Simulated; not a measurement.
# K2HN: the cost of one run

Computed with an electronic-structure code (DFT PBE, scalar-relativistic, plane waves, PAW, unless a step's input says otherwise).

### Step 1. Starting point

Symmetry: R3m, No. 160, trigonal system. The conventional cell has a = 3.603 Å, b = 3.603 Å, c = 9.097 Å, α = 90.00°, β = 90.00°, γ = 120.00°. Around Li (site symmetry 3m) lie 1 H at 1.76 Å and 3 N at 2.09 Å. Li (site symmetry 3m) is surrounded by 4 N at 2.07 to 2.29 Å and 3 H at 2.08 Å. H (site symmetry 3m) has 1 N at 1.03 Å as nearest neighbours. Around N (site symmetry 3m) lie 1 H at 1.03 Å.

As a file:

```cif
data_structure
_symmetry_space_group_name_H-M 'R3m:H'
_symmetry_Int_Tables_number 160
_cell_length_a 3.6031
_cell_length_b 3.6031
_cell_length_c 9.0970
_cell_angle_alpha 90.000
_cell_angle_beta 90.000
_cell_angle_gamma 120.000
_cell_volume 102.28
loop_
_atom_site_label
_atom_site_type_symbol
_atom_site_symmetry_multiplicity
_atom_site_Wyckoff_symbol
_atom_site_fract_x
_atom_site_fract_y
_atom_site_fract_z
_atom_site_occupancy
Li1 Li 3 a 0.33333 0.66667 0.38446 1
Li2 Li 3 a 0.66667 0.33333 0.58609 1
H1 H 3 a 0.33333 0.66667 0.57815 1
N1 N 3 a 0.66667 0.33333 0.35831 1
```

The structure comes from the Materials Project (structure only).

### Step 2. Substitution of an element, cell strained: Li → K, first probe

Against the listed cell: K takes all sites of Li, and lengths are scaled by 1.251 as a first guess of the size; strain xx, yy, zz, yz, xz, xy = +2.8, +2.8, +2.8, +0.0, +0.0, +0.0 %.

Input file input.yaml:

```yaml
crystal:
  lattice:
    - [2.3168580065, 1.3376385937, 3.8996978815]
    - [-2.3168580065, 1.3376385937, 3.8996978815]
    - [0.0, -2.6752771874, 3.8996978815]
  atoms:
    - { symbol: K, position: [0.28221, 0.28221, 0.28221] }
    - { symbol: K, position: [0.747246, 0.747246, 0.747246] }
    - { symbol: H, position: [0.088517, 0.088517, 0.088517] }
    - { symbol: "N", position: [0.975026, 0.975026, 0.975026] }
basis:
  ecutwfc: 420
kpoints:
  mp_grid: { grid: [6, 6, 6] }
hamiltonian:
  xc: pbe
scf:
  occupations: { method: gaussian, width: 0.1 }
output:
  forces: true
  stress: true
  eigenvalues: true
```

Command:

```bash
$ dft run input.yaml --threads 1 --pin off --max-ram 1331MiB --backend cpu --events-out ev --progress --plain --runs-dir out
```

Q: Estimate wall time and peak memory on 1 thread of an x86-64 CPU, shared host.

About 6.2 s, with a peak of 0.36 GiB.
